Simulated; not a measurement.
# HfBr2F2: what a guessed cell relaxes into, part 2 of 3

Aim: relax a trial structure of HfBr2F2 and see where it ends.

DFT PBE, scalar-relativistic, plane waves, PAW.

**3. Rough relaxation on the coarse mesh**

input.yaml reads:

```yaml
crystal:
  lattice:
    - [0.0, 2.78470334, 6.68632623]
    - [2.77098059, 0.0, 6.68632623]
    - [2.77098059, 2.78470334, 0.0]
  atoms:
    - { symbol: Hf, position: [0.5, 0.5, 0.5] }
    - { symbol: Br, position: [0.1428, 0.1428, 0.8572] }
    - { symbol: Br, position: [0.8572, 0.8572, 0.1428] }
    - { symbol: F, position: [0.25, 0.25, 0.25] }
    - { symbol: F, position: [0.75, 0.75, 0.75] }
basis:
  ecutwfc: 420
kpoints:
  mp_grid: { grid: [4, 4, 4] }
hamiltonian:
  xc: pbe
scf:
  occupations: { method: gaussian, width: 0.1 }
  lower_state_search: "off"
output:
  forces: true
  stress: true
  eigenvalues: true
relax:
  adjacent_minimum: "off"
  f_tol: 0.04
  max_steps: 70
  cell: { stress_tol: 0.4 }
```

Started as:

```
dft run input.yaml --threads 1 --pin off --max-ram 2560MiB --backend cpu --events-out ev --progress --plain --runs-dir out
```

The log of the run:

```text
Warning: RAYON_NUM_THREADS=1 ignored (pool sized by the plan → 1); use --threads N
Engine: dft, x86_64-unknown-linux-gnu
Pseudopotentials: kind: paw
Pseudopotential: Hf, paw, valence charge 26, recommended cutoff 420 eV (normal), Hf.paw
Pseudopotential: Br, paw, valence charge 7, recommended cutoff 420 eV (normal), Br.paw
Pseudopotential: F, paw, valence charge 7, recommended cutoff 420 eV (normal), F.paw
Functional definition: PBE
  parameter kappa = 0.804
  parameter beta = 0.06672455060314922
  exchange = pbe_x(kappa = kappa, mu = beta*pi^2/3)
  correlation = pbe_c(beta = beta)
Crystal: 5 atoms, lattice volume = 103.188 Å³
Basis set: ecut = 420 eV, 2035 PW (Γ), exchange–correlation on 100×100×54 points (8 copies of the dense FFT grid, shifted against one another)
Bands: 33, of which v1, the nominal top of the filled ones, is band 27 counted from 1 (26 counted from 0)
Symmetry: 8 space group operations
Space group: Fmmm (ITA 69), of the structure as read, at distance tolerance 4.7e-5 Å
k-points: 18 of 64
Non-local potential: Hf, projectors of the file, l = 0: 3, l = 1: 2, l = 2: 2, l = 3: 3
Non-local potential: Br, projectors of the file, l = 0: 2, l = 1: 2, l = 2: 2
Non-local potential: F, projectors of the file, l = 0: 2, l = 1: 2, l = 2: 1
PAW form: soft (Blöchl's): semilocal exchange-correlation on the pseudo side does not see the compensation charge
PAW one-centre angular grid: Hf, 590 points (default); XC on 64 Gauss nodes
PAW one-centre angular grid: Br, 110 points (default); XC on 64 Gauss nodes
PAW one-centre angular grid: F, 110 points (default); XC on 64 Gauss nodes
Initial density: superposition of atomic densities (neutral atoms: chi_scale 0, normalization atom), corrected by the library's trained network
Initial wavefunctions: pseudopotential atomic-orbital guess
Functional: x = pbe(κ = 0.804, μ = 0.2195149727645171), c = pbe(β = 0.06672455060314922)
SCF iter   1: F=—  HF=-22899.524641 eV  |F-HF|=—  |Δ(HF+E_count)|=         —  Δρ=1.73e-2  dr2=9.48e-1  ethr=1.77e-3  ⟨swp⟩=5.8  Hψ=2123  notcnv=0
preconditioner: auto → LDOS  [insulator: Δε(μ)=0.174 eV  Ē_g=10.440 eV  σ=0.100 eV  W_gap=0.65  n_scr=28 (ndim 8)  ℏωp=24.8 eV  f_vac=0.033  D(μ)=1.55/eV (n_scr^D=2)  ε∞_Penn≈6.6  β→1.0]
SCF iter   2: F=—  HF=-22900.693977 eV  |F-HF|=—  |Δ(HF+E_count)|=    1.17e0  Δρ=7.91e-2  dr2=2.35e1  ethr=1.76e-3  ⟨swp⟩=2.7  Hψ=1028  notcnv=0  defer=20  recentre
SCF iter   3: F=—  HF=-22899.485501 eV  |F-HF|=—  |Δ(HF+E_count)|=    1.21e0  Δρ=1.10e-2  dr2=3.65e-1  ethr=1.76e-3  ⟨swp⟩=2.8  Hψ=1265  notcnv=0  defer=11
SCF iter   4: F=—  HF=-22899.465907 eV  |F-HF|=—  |Δ(HF+E_count)|=   1.96e-2  Δρ=2.23e-3  dr2=6.66e-3  ethr=6.76e-4  ⟨swp⟩=1.2  Hψ=670  notcnv=0  defer=11
SCF iter   5: F=—  HF=-22899.464942 eV  |F-HF|=—  |Δ(HF+E_count)|=   9.65e-4  Δρ=1.47e-3  dr2=6.42e-3  ethr=1.23e-5  ⟨swp⟩=2.0  Hψ=751  notcnv=0  defer=11
SCF iter   6: F=—  HF=-22899.464859 eV  |F-HF|=—  |Δ(HF+E_count)|=   8.29e-5  Δρ=1.67e-3  dr2=7.42e-3  ethr=1.19e-5  ⟨swp⟩=2.0  Hψ=683  notcnv=0  defer=11
SCF iter   7: F=—  HF=-22899.464541 eV  |F-HF|=—  |Δ(HF+E_count)|=   3.17e-4  Δρ=6.68e-4  dr2=1.02e-3  ethr=1.19e-5  ⟨swp⟩=1.0  Hψ=569  notcnv=0  defer=11
SCF iter   8: F=—  HF=-22899.464465 eV  |F-HF|=—  |Δ(HF+E_count)|=   7.68e-5  Δρ=2.03e-4  dr2=9.02e-5  ethr=1.89e-6  ⟨swp⟩=1.1  Hψ=571  notcnv=0  defer=11
SCF iter   9: F=—  HF=-22899.464482 eV  |F-HF|=—  |Δ(HF+E_count)|=   1.77e-5  Δρ=8.52e-5  dr2=1.60e-5  ethr=1.67e-7  ⟨swp⟩=2.0  Hψ=780  notcnv=0  defer=13
SCF iter  10: F=—  HF=-22899.464481 eV  |F-HF|=—  |Δ(HF+E_count)|=   1.17e-6  Δρ=1.45e-5  dr2=5.50e-7  ethr=2.96e-8  ⟨swp⟩=1.7  Hψ=634  notcnv=0  defer=13
SCF iter  11: F=-22899.464481 eV  HF=-22899.464481 eV  |F-HF|=8.80e-10  |Δ(HF+E_count)|=   1.05e-8  Δρ=1.73e-6  dr2=3.15e-9  ethr=1.85e-10  ⟨swp⟩=8.2  Hψ=2831  notcnv=0
SCF 1 converged in 11 iterations: F = -22899.464481 eV  dr2 = 3.15e-9
relax step   1: F+E_penalty+E_count = -22899.46448122 eV  Δ(F+E_penalty+E_count) = +0.000e0 eV  max|allowed force component| = 3.661e0 eV/Å  Δτ_max = 0.0000 Å  P = -7.699 GPa  Ω = 103.188 Å³  (11 SCF iters, dr2 threshold 1.00e-7 eV, accepted)
Crystal: 5 atoms, lattice volume = 98.140 Å³
Basis set: ecut = 420 eV, 1923 PW (Γ), exchange–correlation on 100×100×54 points (8 copies of the dense FFT grid, shifted against one another)
Initial density: handed on by an earlier stage of this run
Initial wavefunctions: those handed on with the density
iter 1 solved again at ethr=1.96e-3 eV; its pass at ethr=3.10e-3 eV (dr2=1.06e0 eV) is discarded
SCF iter   1: F=—  HF=-22900.922499 eV  |F-HF|=—  |Δ(HF+E_count)|=         —  Δρ=2.11e-2  dr2=1.07e0  ethr=1.96e-3  ⟨swp⟩=1.0  Hψ=2825  notcnv=0
preconditioner: auto → LDOS  [insulator: Δε(μ)=0.129 eV  Ē_g=10.427 eV  σ=0.100 eV  W_gap=0.56  n_scr=24 (ndim 8)  ℏωp=25.4 eV  f_vac=0.037  D(μ)=2.72/eV (n_scr^D=20)  ε∞_Penn≈6.9  β→1.0]
SCF iter   2: F=—  HF=-22900.838545 eV  |F-HF|=—  |Δ(HF+E_count)|=   8.40e-2  Δρ=1.36e-2  dr2=3.66e-1  ethr=1.96e-3  ⟨swp⟩=2.3  Hψ=967  notcnv=0
SCF iter   3: F=—  HF=-22900.813150 eV  |F-HF|=—  |Δ(HF+E_count)|=   2.54e-2  Δρ=2.60e-3  dr2=1.20e-2  ethr=6.79e-4  ⟨swp⟩=2.0  Hψ=801  notcnv=0  defer=6
SCF iter   4: F=—  HF=-22900.813122 eV  |F-HF|=—  |Δ(HF+E_count)|=   2.80e-5  Δρ=8.96e-4  dr2=6.17e-4  ethr=2.22e-5  ⟨swp⟩=2.0  Hψ=891  notcnv=0  defer=6
SCF iter   5: F=—  HF=-22900.812329 eV  |F-HF|=—  |Δ(HF+E_count)|=   7.93e-4  Δρ=4.14e-4  dr2=3.20e-4  ethr=1.14e-6  ⟨swp⟩=2.6  Hψ=1147  notcnv=0  defer=6
SCF iter   6: F=—  HF=-22900.812364 eV  |F-HF|=—  |Δ(HF+E_count)|=   3.44e-5  Δρ=1.61e-4  dr2=4.06e-5  ethr=5.93e-7  ⟨swp⟩=2.3  Hψ=1068  notcnv=0  defer=6
SCF iter   7: F=—  HF=-22900.812361 eV  |F-HF|=—  |Δ(HF+E_count)|=   2.35e-6  Δρ=1.01e-4  dr2=1.11e-5  ethr=7.52e-8  ⟨swp⟩=1.3  Hψ=639  notcnv=0  defer=6
SCF iter   8: F=—  HF=-22900.812360 eV  |F-HF|=—  |Δ(HF+E_count)|=   1.72e-6  Δρ=3.58e-5  dr2=2.22e-6  ethr=2.05e-8  ⟨swp⟩=2.1  Hψ=755  notcnv=0  defer=6
SCF iter   9: F=-22900.812359 eV  HF=-22900.812359 eV  |F-HF|=5.23e-8  |Δ(HF+E_count)|=   3.13e-7  Δρ=6.74e-6  dr2=6.01e-8  ethr=9.26e-10  ⟨swp⟩=6.8  Hψ=2397  notcnv=0
SCF 2 converged in 9 iterations: F = -22900.812359 eV  dr2 = 6.01e-8
relax step   2: F+E_penalty+E_count = -22900.81235940 eV  Δ(F+E_penalty+E_count) = -1.348e0 eV  max|allowed force component| = 1.765e0 eV/Å  Δτ_max = 0.1950 Å  P = -8.912 GPa  Ω = 98.140 Å³  energy of the carried Pulay correction = +7.664e-3 eV  (9 SCF iters, dr2 threshold 5.00e-7 eV, accepted)
Crystal: 5 atoms, lattice volume = 88.425 Å³
Basis set: ecut = 420 eV, 1721 PW (Γ), exchange–correlation on 100×100×54 points (8 copies of the dense FFT grid, shifted against one another)
SCF iter   1: F=—  HF=-22902.607523 eV  |F-HF|=—  |Δ(HF+E_count)|=         —  Δρ=1.01e-1  dr2=2.41e1  ethr=3.10e-3  ⟨swp⟩=6.3  Hψ=2600  notcnv=0
preconditioner: auto → LDOS  [metal: Δε(μ)=0.028 eV  Ē_g=10.655 eV  σ=0.100 eV  W_gap=0.16  n_scr=24 (ndim 8)  ℏωp=26.8 eV  f_vac=0.034  D(μ)=8.21/eV (n_scr^D=120)  β→1.0]
SCF iter   2: F=—  HF=-22901.655100 eV  |F-HF|=—  |Δ(HF+E_count)|=   9.52e-1  Δρ=3.05e-2  dr2=7.71e-1  ethr=3.10e-3  ⟨swp⟩=3.4  Hψ=1176  notcnv=0  defer=6
SCF iter   3: F=—  HF=-22901.605320 eV  |F-HF|=—  |Δ(HF+E_count)|=   4.98e-2  Δρ=1.08e-2  dr2=1.54e-1  ethr=1.43e-3  ⟨swp⟩=2.0  Hψ=1208  notcnv=0  defer=14
SCF iter   4: F=—  HF=-22901.603396 eV  |F-HF|=—  |Δ(HF+E_count)|=   1.92e-3  Δρ=6.82e-3  dr2=5.99e-2  ethr=2.86e-4  ⟨swp⟩=2.4  Hψ=871  notcnv=0  defer=16
SCF iter   5: F=—  HF=-22901.598618 eV  |F-HF|=—  |Δ(HF+E_count)|=   4.78e-3  Δρ=3.86e-3  dr2=3.32e-2  ethr=1.11e-4  ⟨swp⟩=2.2  Hψ=975  notcnv=0  defer=12
SCF iter   6: F=—  HF=-22901.595576 eV  |F-HF|=—  |Δ(HF+E_count)|=   3.04e-3  Δρ=2.24e-3  dr2=9.32e-3  ethr=6.15e-5  ⟨swp⟩=1.0  Hψ=571  notcnv=0  defer=12
SCF iter   7: F=—  HF=-22901.594739 eV  |F-HF|=—  |Δ(HF+E_count)|=   8.37e-4  Δρ=1.11e-3  dr2=2.03e-3  ethr=1.73e-5  ⟨swp⟩=1.8  Hψ=660  notcnv=0  defer=13
SCF iter   8: F=—  HF=-22901.594496 eV  |F-HF|=—  |Δ(HF+E_count)|=   2.43e-4  Δρ=1.17e-4  dr2=1.10e-5  ethr=3.76e-6  ⟨swp⟩=2.1  Hψ=721  notcnv=0  defer=13
SCF iter   9: F=—  HF=-22901.594574 eV  |F-HF|=—  |Δ(HF+E_count)|=   7.80e-5  Δρ=4.25e-5  dr2=3.53e-6  ethr=2.03e-8  ⟨swp⟩=2.1  Hψ=1033  notcnv=0  defer=13
SCF iter  10: F=-22901.594574 eV  HF=-22901.594574 eV  |F-HF|=8.35e-9  |Δ(HF+E_count)|=   3.59e-7  Δρ=3.55e-6  dr2=5.84e-9  ethr=9.26e-10  ⟨swp⟩=8.7  Hψ=2828  notcnv=0
SCF 3 converged in 10 iterations: F = -22901.594574 eV  dr2 = 5.84e-9
relax step   3: F+E_penalty+E_count = -22901.59457372 eV  Δ(F+E_penalty+E_count) = -7.822e-1 eV  max|allowed force component| = 5.882e-1 eV/Å  Δτ_max = 0.1857 Å  P = -4.365 GPa  Ω = 88.425 Å³  energy of the carried Pulay correction = +2.356e-2 eV  (10 SCF iters, dr2 threshold 5.00e-7 eV, accepted)
[... from here on, the SCF cycles and remarks between the steps are left out ...]
relax step   4: F+E_penalty+E_count = -22901.75696940 eV  Δ(F+E_penalty+E_count) = -1.624e-1 eV  max|allowed force component| = 2.116e-1 eV/Å  Δτ_max = 0.0078 Å  P = +0.400 GPa  Ω = 83.151 Å³  energy of the carried Pulay correction = +3.288e-2 eV  (10 SCF iters, dr2 threshold 5.00e-7 eV, accepted)
relax step   5: F+E_penalty+E_count = -22901.77024029 eV  Δ(F+E_penalty+E_count) = -1.327e-2 eV  max|allowed force component| = 2.283e-1 eV/Å  Δτ_max = 0.0152 Å  P = +0.532 GPa  Ω = 83.066 Å³  energy of the carried Pulay correction = +3.303e-2 eV  (8 SCF iters, dr2 threshold 5.00e-7 eV, accepted)
relax step   6: F+E_penalty+E_count = -22901.79261640 eV  Δ(F+E_penalty+E_count) = -2.238e-2 eV  max|allowed force component| = 4.987e-1 eV/Å  Δτ_max = 0.0059 Å  P = +1.319 GPa  Ω = 82.676 Å³  energy of the carried Pulay correction = +3.374e-2 eV  (11 SCF iters, dr2 threshold 5.00e-7 eV, accepted)
relax step   7: F+E_penalty+E_count = -22901.84302599 eV  Δ(F+E_penalty+E_count) = -5.041e-2 eV  max|allowed force component| = 7.728e-1 eV/Å  Δτ_max = 0.0136 Å  P = +1.977 GPa  Ω = 82.449 Å³  energy of the carried Pulay correction = +3.416e-2 eV  (11 SCF iters, dr2 threshold 5.00e-7 eV, accepted)
relax step   8: F+E_penalty+E_count = -22901.91101789 eV  Δ(F+E_penalty+E_count) = -6.799e-2 eV  max|allowed force component| = 7.985e-1 eV/Å  Δτ_max = 0.0227 Å  P = +2.352 GPa  Ω = 82.181 Å³  energy of the carried Pulay correction = +3.465e-2 eV  (8 SCF iters, dr2 threshold 5.00e-7 eV, accepted)
relax step   9: F+E_penalty+E_count = -22901.93494968 eV  Δ(F+E_penalty+E_count) = -2.393e-2 eV  max|allowed force component| = 1.634e-1 eV/Å  Δτ_max = 0.0887 Å  P = +0.147 GPa  Ω = 84.878 Å³  energy of the carried Pulay correction = +2.977e-2 eV  (12 SCF iters, dr2 threshold 5.00e-7 eV, accepted)
relax step  10: F+E_penalty+E_count = -22901.96410608 eV  Δ(F+E_penalty+E_count) = -2.916e-2 eV  max|allowed force component| = 1.844e-1 eV/Å  Δτ_max = 0.0179 Å  P = -0.738 GPa  Ω = 85.827 Å³  energy of the carried Pulay correction = +2.808e-2 eV  (8 SCF iters, dr2 threshold 5.00e-7 eV, accepted)
relax step  11: F+E_penalty+E_count = -22901.97193836 eV  Δ(F+E_penalty+E_count) = -7.832e-3 eV  max|allowed force component| = 2.526e-2 eV/Å  Δτ_max = 0.0161 Å  P = -0.071 GPa  Ω = 84.870 Å³  energy of the carried Pulay correction = +2.978e-2 eV  (7 SCF iters, dr2 threshold 5.00e-7 eV, accepted)
relax step  12: F+E_penalty+E_count = -22901.99863099 eV  Δ(F+E_penalty+E_count) = -2.669e-2 eV  max|allowed force component| = 2.880e-2 eV/Å  Δτ_max = 0.0000 Å  P = +0.322 GPa  Ω = 84.870 Å³  stress off target by 1.42e0 GPa  SCF on the basis re-selected at this cell (its energy is not comparable with the rows above)  (8 SCF iters)
relax step  13: F+E_penalty+E_count = -22902.00354291 eV  Δ(F+E_penalty+E_count) = -4.912e-3 eV  max|allowed force component| = 6.119e-2 eV/Å  Δτ_max = 0.0072 Å  P = -0.069 GPa  Ω = 85.322 Å³  energy of the carried Pulay correction = -9.614e-4 eV  (7 SCF iters, dr2 threshold 5.00e-7 eV, accepted)
relax step  14: F+E_penalty+E_count = -22902.00393006 eV  Δ(F+E_penalty+E_count) = -3.872e-4 eV  max|allowed force component| = 4.768e-2 eV/Å  Δτ_max = 0.0089 Å  P = +0.368 GPa  Ω = 85.067 Å³  energy of the carried Pulay correction = -4.737e-4 eV  (7 SCF iters, dr2 threshold 2.34e-7 eV, rejected (line search))
relax step  15: F+E_penalty+E_count = -22902.00389440 eV  Δ(F+E_penalty+E_count) = -3.515e-4 eV  max|allowed force component| = 8.923e-3 eV/Å  Δτ_max = 0.0043 Å  P = +0.008 GPa  Ω = 85.326 Å³  energy of the carried Pulay correction = -9.734e-4 eV  (9 SCF iters, accepted)
iter 1 solved again at ethr=2.59e-7 eV; its pass at ethr=3.10e-3 eV (dr2=1.40e-4 eV) is discarded
SCF iter   1: F=—  HF=-22902.005093 eV  |F-HF|=—  |Δ(HF+E_count)|=         —  Δρ=9.33e-5  dr2=1.04e-6  ethr=2.59e-7  ⟨swp⟩=3.8  Hψ=4245  notcnv=0
preconditioner: auto → LDOS  [metal: Δε(μ)=0.017 eV  Ē_g=11.276 eV  σ=0.100 eV  W_gap=0.10  n_scr=22 (ndim 8)  ℏωp=27.3 eV  f_vac=0.037  D(μ)=2.75/eV (n_scr^D=20)  β→1.0]
SCF iter   2: F=—  HF=-22902.005149 eV  |F-HF|=—  |Δ(HF+E_count)|=   5.61e-5  Δρ=2.71e-5  dr2=5.53e-7  ethr=1.92e-9  ⟨swp⟩=2.1  Hψ=1036  notcnv=0
SCF iter   3: F=—  HF=-22902.005149 eV  |F-HF|=—  |Δ(HF+E_count)|=   4.77e-8  Δρ=6.07e-6  dr2=4.41e-8  ethr=1.02e-9  ⟨swp⟩=2.1  Hψ=1008  notcnv=0
SCF iter   4: F=—  HF=-22902.005149 eV  |F-HF|=—  |Δ(HF+E_count)|=   2.12e-8  Δρ=3.20e-6  dr2=3.17e-8  ethr=8.17e-11  ⟨swp⟩=2.1  Hψ=1040  notcnv=0
SCF iter   5: F=—  HF=-22902.005149 eV  |F-HF|=—  |Δ(HF+E_count)|=   2.29e-9  Δρ=2.05e-6  dr2=5.39e-9  ethr=5.86e-11  ⟨swp⟩=1.4  Hψ=625  notcnv=0
SCF iter   6: F=-22902.005149 eV  HF=-22902.005149 eV  |F-HF|=1.53e-9  |Δ(HF+E_count)|=   1.55e-9  Δρ=8.55e-7  dr2=1.56e-9  ethr=5.93e-12  ⟨swp⟩=5.9  Hψ=2400  notcnv=0
SCF 16 converged in 6 iterations: F = -22902.005149 eV  dr2 = 1.56e-9
relax step  16: F+E_penalty+E_count = -22902.00514889 eV  Δ(F+E_penalty+E_count) = -1.254e-3 eV  max|allowed force component| = 9.122e-3 eV/Å  Δτ_max = 0.0000 Å  P = +0.037 GPa  Ω = 85.326 Å³  stress off target by 1.69e-1 GPa  SCF on the basis re-selected at this cell (its energy is not comparable with the rows above)  (6 SCF iters)
basis re-selected at this cell: Δ(F+E_penalty+E_count) = -1.254e-3 eV, ΔP = +0.028 GPa vs the last step (what re-selecting the basis moved, of the pressure what is left beyond the Pulay correction that the steps carried, after the strain that the cell walked since its last selection, with what the two solves' SCF thresholds leave and, on support functions, any second-order correction that the steps lacked; it is no measure of the basis error at this ecutwfc). This SCF's stress stands 1.69e-1 GPa from its target on what of the cell is left free (relax.cell.stress_tol is 4.00e-1 GPa) and its largest allowed force component is 9.12e-3 eV/Å (relax.f_tol is 4.00e-2 eV/Å): within both
SCF converged after 6 iterations
Free energy (F): -22902.005149 eV
Harris-Foulkes:  -22902.005149 eV  (|F-HF|=1.53e-9)
Internal energy: -22901.991415 eV  (E = F + TS)
E sigma→0 (E₀):  -22901.998282 eV
Entropy (-TS):   -0.013733 eV (-2.747 meV/atom)
Fermi energy:    9.466940 eV
--- Per-component energies (eV) ---
  E_band       = -215.489748
  E_kinetic    = 1091.035064
  E_local      = -8475.247625  (includes V_loc(G=0)·N_el)
  E_nonlocal   = -956.674248
  E_hartree    = 3760.339426
  E_xc         = -983.106854
  E_vxc        = -671.275103  (∫ρ·V_xc dr)
  E_paw        = -11817.945549  (= ΣΔE_a)
  E_vpaw       = 1275.990868  (= ΣTr[D̂ρ^β])
  E_aug_tail   = 0.004007  (compensation charges beyond the density's cutoff)
  E_ewald      = -5520.395637
  E_smearing   = -0.013733  (= −TS)
  E_closure    = 0.000000  (closes the sum)
  Σ components = -22902.005149   (vs F -22902.005149, Δ=0.00e0)
--- Forces (eV/Å), atoms counted from 1 ---
  atom   1  Hf     0.00000000     0.00000000     0.00000000
  atom   2  Br     0.00000000     0.00000000    -0.00912179
  atom   3  Br     0.00000000     0.00000000     0.00912179
  atom   4  F      0.00000000     0.00000000     0.00000000
  atom   5  F      0.00000000     0.00000000     0.00000000
  max |Σ_I F_I| component: 0.00e0 eV/Å
--- Stress (GPa, compression-positive) ---
       -0.040359       0.000000       0.000000
        0.000000      -0.019156       0.000000
        0.000000       0.000000       0.169068
  P = ⅓ Tr σ = 0.0365 GPa (0.365 kbar)
--- Band table (eV; the first three rows and the last of 18) ---
  k-point 0: bands = ["-54.0392", "-22.8094", "-22.4730", "-22.4719", "-11.5409", "-10.0060", "-7.4781", "-6.8839", "-4.0463", "-4.0343", "-4.0335", "-4.0133", "-4.0073", "-3.9475", "-3.9473", "3.0557", "5.1092", "5.9413", "5.9527", "6.6598", "6.6662", "7.2487", "7.2605", "7.3546", "8.3583", "9.0126", "9.4945", "9.5092", "9.9334", "12.0032", "12.0805", "13.0168", "13.0406"]
  k-point 1: bands = ["-54.0344", "-22.7913", "-22.6069", "-22.4603", "-11.3130", "-10.2246", "-7.1203", "-6.6917", "-4.0473", "-4.0403", "-4.0325", "-4.0180", "-4.0016", "-3.9557", "-3.9385", "3.2223", "4.2058", "4.6213", "5.5928", "6.3030", "6.4902", "7.2729", "7.5979", "8.1034", "8.5817", "8.6433", "8.9921", "9.0857", "10.9199", "12.0217", "12.0606", "12.0925", "13.1203"]
  k-point 2: bands = ["-54.0296", "-22.7731", "-22.7378", "-22.4481", "-10.7651", "-10.7651", "-6.7062", "-6.4872", "-4.0515", "-4.0453", "-4.0313", "-4.0226", "-3.9948", "-3.9595", "-3.9292", "2.0356", "3.6407", "4.4972", "5.6957", "6.0387", "7.2274", "7.4509", "7.8621", "8.1674", "8.2738", "8.3427", "8.4267", "8.8412", "10.9534", "11.6885", "12.2936", "12.8181", "14.9028"]
  k-point 17: bands = ["-54.0392", "-22.8094", "-22.4730", "-22.4719", "-11.5369", "-10.0060", "-7.5965", "-6.7460", "-4.0450", "-4.0343", "-4.0335", "-4.0133", "-4.0073", "-3.9475", "-3.9473", "2.5775", "6.2014", "6.2235", "6.2240", "6.2284", "6.6575", "7.3913", "7.4447", "7.4568", "7.4792", "8.3021", "9.4848", "9.4997", "9.9328", "12.0732", "12.5817", "12.9726", "12.9949"]
--- Relaxed structure (14 steps of the walk, 13 accepted, 2 SCFs on fresh bases) ---
  F+E_penalty+E_count = -22902.00514889 eV   max|allowed force component| = 9.122e-3 eV/Å   (the final SCF, on the basis selected at the relaxed cell)
  cell:  # Å, volume = 85.3257 Å³
    - [0.0, 2.3625023564400043, 7.627090844782818]
    - [2.3676574472906933, 0.0, 7.627090844782818]
    - [2.3676574472906933, 2.3625023564400043, 0.0]
  atoms:
    - { symbol: Hf, position: [0.5, 0.5, 0.5] }
    - { symbol: Br, position: [0.10795236499902991, 0.1079523649990298, 0.8920476350009702] }
    - { symbol: Br, position: [0.8920476350009701, 0.8920476350009701, 0.10795236499902994] }
    - { symbol: F, position: [0.25, 0.25, 0.25] }
    - { symbol: F, position: [0.7500000000000001, 0.7500000000000001, 0.7499999999999999] }
```

It took 66 s on 1 thread of Intel Xeon Platinum 8488C (Sapphire Rapids), shared host; peak memory 0.49 GiB.

The steps of the relaxation:

| step | E - E(step 1) (eV/cell) | largest force component (eV/Å) | pressure (GPa) | volume (Å³) |
| --- | --- | --- | --- | --- |
| 1 | 0.0000 | 3.6606 | -7.70 | 103.19 |
| 2 | -1.3479 | 1.7646 | -8.91 | 98.14 |
| 3 | -2.1301 | 0.5882 | -4.37 | 88.43 |
| 4 | -2.2925 | 0.2116 | 0.40 | 83.15 |
| 5 | -2.3058 | 0.2283 | 0.53 | 83.07 |
| 6 | -2.3281 | 0.4987 | 1.32 | 82.68 |
| 7 | -2.3785 | 0.7728 | 1.98 | 82.45 |
| 8 | -2.4465 | 0.7985 | 2.35 | 82.18 |
| 9 | -2.4705 | 0.1634 | 0.15 | 84.88 |
| 10 | -2.4996 | 0.1844 | -0.74 | 85.83 |
| 11 | -2.5075 | 0.0253 | -0.07 | 84.87 |
| 12 | -2.5341 | 0.0288 | 0.32 | 84.87 |
| 13 | -2.5391 | 0.0612 | -0.07 | 85.32 |
| 14 | -2.5394 | 0.0477 | 0.37 | 85.07 |
| 15 | -2.5394 | 0.0089 | 0.01 | 85.33 |
| 16 | -2.5407 | 0.0091 | 0.04 | 85.33 |

Step 1 is the start. Steps 12, 16 each repeat the geometry before them on a plane-wave basis chosen anew, so the energy can jump there without any move. Step 14 was tried and not accepted.

Lengths and angles in the start's conventional setting:

|  | before | after | change |
| --- | --- | --- | --- |
| a (Å) | 5.542 | 4.735 | -14.6 % |
| b (Å) | 5.569 | 4.725 | -15.2 % |
| c (Å) | 13.373 | 15.254 | +14.1 % |
| volume (Å³/atom) | 20.64 | 17.07 | -17.3 % |
| shortest distance (Å) | 2.432 | 2.363 | -2.8 % |
| space group (0.01 Å) | Fmmm | Fmmm | same |

Forces and stress were held to the start's 8 operations: a distortion of lower symmetry was not tested.

[end of part 2 of 3]
